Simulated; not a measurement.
# CH6BrOPSi: vertical energies of changing the electron count in Python

A script is to give vertical energies of changing the electron count; the system is CH6BrOPSi. SMILES: CO[SiH](P)Br.

Computed with an electronic-structure code, driven from Python. Level of theory: r2SCAN/def2-TZVP.

## Step 1: Starting point

Bond lengths: C1–O2 1.418 Å, O2–Si3 1.659 Å, Si3–P4 2.211 Å, Si3–Br5 2.207 Å, C1–H6 1.095 Å, C1–H7 1.095 Å, C1–H8 1.095 Å, Si3–H9 1.481 Å, P4–H10 1.414 Å, P4–H11 1.414 Å. Angles (14 of 16 angles, heavy atoms first): C1–O2–Si3 120.4°, O2–Si3–P4 109.7°, O2–Si3–Br5 111.0°, P4–Si3–Br5 109.6°, O2–C1–H6 111.3°, O2–C1–H7 112.0°, O2–C1–H8 107.9°, O2–Si3–H9 109.4°, P4–Si3–H9 107.8°, Br5–Si3–H9 109.2°, Si3–P4–H10 97.0°, Si3–P4–H11 96.9°, H6–C1–H7 110.3°, H6–C1–H8 107.6°.

The script holds or builds the structure itself.

## Step 2: Script

File ip_ch6bropsi.py:

```python
import dft as az


def energy_of(molecule, charge=0, unpaired=0):
    calc = (
        molecule.calculation()
        .basis(gaussian="def2-TZVP")
        .functional("r2SCAN")
    )
    if charge:
        calc = calc.charge(charge)
    if unpaired:
        calc = calc.spin("collinear", total=unpaired)
    report = calc.run(threads=1).report
    if report["published_state_doubts"]:
        print("  doubts:", report["published_state_doubts"])
    return report["free_energy_ev"]

geometry = (
    az.Crystal.molecule()
    .atom("C", (-1.7486, -0.0502, 0.6782))
    .atom("O", (-1.0732, 0.2591, -0.5299))
    .atom("Si", (0.5445, 0.6264, -0.5161))
    .atom("P", (1.7161, -1.1871, -0.0382))
    .atom("Br", (0.9854, 2.2052, 0.9621))
    .atom("H", (-1.8206, 0.8275, 1.3291))
    .atom("H", (-1.2742, -0.8807, 1.2123))
    .atom("H", (-2.7681, -0.358, 0.4247))
    .atom("H", (0.9562, 1.0901, -1.8612))
    .atom("H", (2.9835, -0.6745, -0.3977))
    .atom("H", (1.4992, -1.858, -1.2633))
)

parent = energy_of(geometry, 0, 0)
cation = energy_of(geometry, 1, 1)
print(f"E(N)   = {parent:.5f} eV")
print(f"E(N-1) = {cation:.5f} eV  (1 unpaired)")
print(f"vertical ionisation energy {cation - parent:.3f} eV")
```

## Step 3: The calls as engine input

The package turns the script's settings into the engine's input (first run):

```yaml
crystal:
  periodic: [false, false, false]
  atoms:
    - { symbol: C, position_ang: [-1.7486, -0.0502, 0.6782] }
    - { symbol: O, position_ang: [-1.0732, 0.2591, -0.5299] }
    - { symbol: Si, position_ang: [0.5445, 0.6264, -0.5161] }
    - { symbol: P, position_ang: [1.7161, -1.1871, -0.0382] }
    - { symbol: Br, position_ang: [0.9854, 2.2052, 0.9621] }
    - { symbol: H, position_ang: [-1.8206, 0.8275, 1.3291] }
    - { symbol: H, position_ang: [-1.2742, -0.8807, 1.2123] }
    - { symbol: H, position_ang: [-2.7681, -0.358, 0.4247] }
    - { symbol: H, position_ang: [0.9562, 1.0901, -1.8612] }
    - { symbol: H, position_ang: [2.9835, -0.6745, -0.3977] }
    - { symbol: H, position_ang: [1.4992, -1.858, -1.2633] }
basis:
  gaussian:
    orbitals: def2-TZVP
hamiltonian:
  xc: r2scan
```

## Step 4: Running it

Started as:

```
$ python ip_ch6bropsi.py
```

Output:

```text
E(N)   = -90395.28899 eV
E(N-1) = -90386.16885 eV  (1 unpaired)
vertical ionisation energy 9.120 eV
```

It took 62 s on 1 thread of Arm Neoverse V2, shared host; peak memory 0.59 GiB.

## Step 5: Inputs of later runs

The engine's inputs for the other runs:

Run 2, against run 1:

```diff
@@ -19,0 +20,4 @@
+magnetization:
+  spin_polarized: true
+  initial_magnetization: 1.0
+total_charge: 1.0
```

## Step 6: The runs side by side

From the records of these 2 runs:

```csv
run,system,unpaired or total moment,energy (eV),<S²>,SCF cycles,CPU time (s)
1,CH6BrOPSi,not set,-90395.2890,0.00,19,13
2,"CH6BrOPSi, charge +1",1,-90386.1689,0.76,42,48
```

Totals carry meaning only in balanced differences at one level of theory.

## Step 7: What came out

| quantity | value |
| --- | --- |
| vertical ionisation energy | 9.120 eV |
| runs compared | 2 |

**Reading.** The ionisation energy is a difference of two total energies at the neutral geometry. At this unrelaxed geometry removing an electron costs 9.12 eV. The geometry is a force-field or estimated start, not a minimum of this method, and the basis set is short of its limit. All parts are taken at fixed geometry, without zero-point energy. At an unrelaxed start these energies can be a whole eV from those at the minimum, and a small affinity can change sign.
